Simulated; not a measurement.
# Al4CN4: the cost of one run

Method: DFT PBE+D3(BJ), scalar-relativistic, plane waves, PAW.

2 further runs of the same task are left out: 2 set aside as unsound or not needed.

## Step 1: The system as given

It takes space group P3m1 (No. 156, trigonal). Conventional cell: a = 6.242 Å, b = 6.242 Å, c = 15.500 Å, α = 90.00°, β = 90.00°, γ = 120.00°. Around Al (site symmetry m) lie 3 N at 1.80 Å and 1 C at 2.34 Å. Around Al (site symmetry 3m) lie 3 N at 1.80 Å. N (site symmetry m) has 3 Al at 1.80 Å in its first shell of neighbours. N (site symmetry 3m) is surrounded by 1 C at 1.49 Å and 3 Al at 1.80 Å. C (site symmetry 3m) has 1 N at 1.49 Å and 3 Al at 2.34 Å in its first shell of neighbours.

As a file:

```xyz
9
Lattice="6.2422 0.0000 0.0000 -3.1211 5.4059 0.0000 0.0000 0.0000 15.5000" Properties=species:S:1:pos:R:3 pbc="T T T"
Al    0.0000    1.8020    4.0000
Al   -1.5605    4.5049    4.0000
Al    3.1211    1.8020    4.0000
Al    1.5605    4.5049    4.0000
N     1.5605    0.9010    4.0000
N     0.0000    3.6039    4.0000
N     4.6816    0.9010    4.0000
N     3.1211    3.6039    4.0000
C     0.0000    3.6039    5.4932
```


## Step 2: The grid

Atoms count from 1 in the order of the input.

C is moved over the surface cell; relaxed at each place: the height of the adsorbate's atoms; substrate rigid; the origin of the map has the adsorbate above Al1.

First coordinate, position of C9 along the first surface vector, from above Al1: 6 values from 0.000 to 0.833, periodic. Second coordinate, position of C9 along the second surface vector, from above Al1: 6 values from 0.000 to 0.833, periodic.

Relaxed at each point: the height of the adsorbate's atoms; substrate rigid. Points are written as (first, second).

The two vectors of the plane (Å): (3.121, 0.000, 0.000); (-1.560, 2.703, 0.000).

## Step 3: The run at (0/6, 0/6) of the map's two axes

Input file input.yaml:

```yaml
crystal:
  lattice:
    - [6.242170092, 0.0, 0.0]
    - [-3.121085046, 5.4058778744, 0.0]
    - [0.0, 0.0, 15.5]
  atoms:
    - { symbol: Al, position: [0.1666666667, 0.3333333333, 0.2580645161] }
    - { symbol: Al, position: [0.1666666667, 0.8333333333, 0.2580645161] }
    - { symbol: Al, position: [0.6666666667, 0.3333333333, 0.2580645161] }
    - { symbol: Al, position: [0.6666666667, 0.8333333333, 0.2580645161] }
    - { symbol: "N", position: [0.3333333333, 0.1666666667, 0.2580645161] }
    - { symbol: "N", position: [0.3333333333, 0.6666666667, 0.2580645161] }
    - { symbol: "N", position: [0.8333333333, 0.1666666667, 0.2580645161] }
    - { symbol: "N", position: [0.8333333333, 0.6666666667, 0.2580645161] }
    - { symbol: C, position: [0.1666666667, 0.3333333333, 0.3858064516], spin: 2.0 }
basis:
  ecutwfc: 420
kpoints:
  mp_grid: { grid: [6, 6, 1] }
hamiltonian:
  xc: pbe
  pseudopotentials: { kind: paw, paw: { folder: soft_1 } }
  dispersion: d3bj
scf:
  occupations: { method: gaussian, width: 0.05 }
output:
  forces: true
  eigenvalues: true
  populations: true
magnetization:
  spin_polarized: true
relax:
  adjacent_minimum: "off"
  f_tol: 0.025
  max_steps: 16
  constraints: [{ sites: [0, 1, 2, 3, 4, 5, 6, 7] }, { sites: [8], fix: xy }]
efield:
  axis: 3
  dipole_correction: true
  ramp_width: 0.04
```

Launch:

```console
$ dft run input.yaml --threads 1 --pin off --max-ram 3072MiB --backend cpu --events-out ev --progress --plain --runs-dir out
```

Q: Estimate wall time and peak memory on 1 thread of Arm Neoverse V2, shared host.

About 2 min, with a peak of 0.7 GiB.
